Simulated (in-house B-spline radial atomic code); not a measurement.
# Lr¹⁶⁺: ionisation energy by several methods

An exercise on one series of results from a longer session: the logs are not shown, and one member is left open.

Program: in-house B-spline radial atomic code version 1. Level of theory: scalar-relativistic (X2C), several functionals, spin-polarised; spherical all-electron atom at the radial basis limit. These are calculated values, not measurements, unless marked.

## The system

```
element       : lawrencium (Z = 103)
charge        : +16
electrons     : 87
configuration : [Xe] 4f14 5d10 5f7 6s2
nucleus       : Fermi, rms radius 5.947 fm
```

Outer shells as boxes (Hund's rule):

[Xe] 4f14 5d10 5f7 6s2
```
[Xe] core
4f [↑↓][↑↓][↑↓][↑↓][↑↓][↑↓][↑↓]
5d [↑↓][↑↓][↑↓][↑↓][↑↓]
5f [↑ ][↑ ][↑ ][↑ ][↑ ][↑ ][↑ ]
6s [↑↓]
```

Where spins are not typed, each open shell is filled with up spins first.

The first run:

The run's settings:

```ini
Z = 103
electrons = 87.0
configuration = [Xe] 4f14 5d10 5f7 6s2
hamiltonian = x2c
method = tpss,tpss
spin_polarised = True
nucleus = fermi
rms_radius = 5.946506266393366
mass_number = 266
atomic_mass = 266.119874
speed_of_light = 137.035999084
```

Steps of the session up to this table: TPSS; M06-L; exchange-only LDA; SCAN; RPBE.

One of the session's tables, all rows but one given; the rest of the session is left out.

```
           method  ΔSCF (eV)
exchange-only LDA     322.87
             RPBE     324.75
             TPSS     324.71
            M06-L          ?
             SCAN     325.15
```

Q: Estimate the row for M06-L from the others.

**Answer.** ΔSCF (eV): 325.71. In the column «ΔSCF (eV)» it is the highest.

Members of this set that are not shown: 2 used exact exchange with fractional occupations of an open shell, which is unsound here.

Cost: 5 timed runs behind this took 0.27 to 3.5 s of wall time each (median 0.46 s), on one thread (processor not recorded).
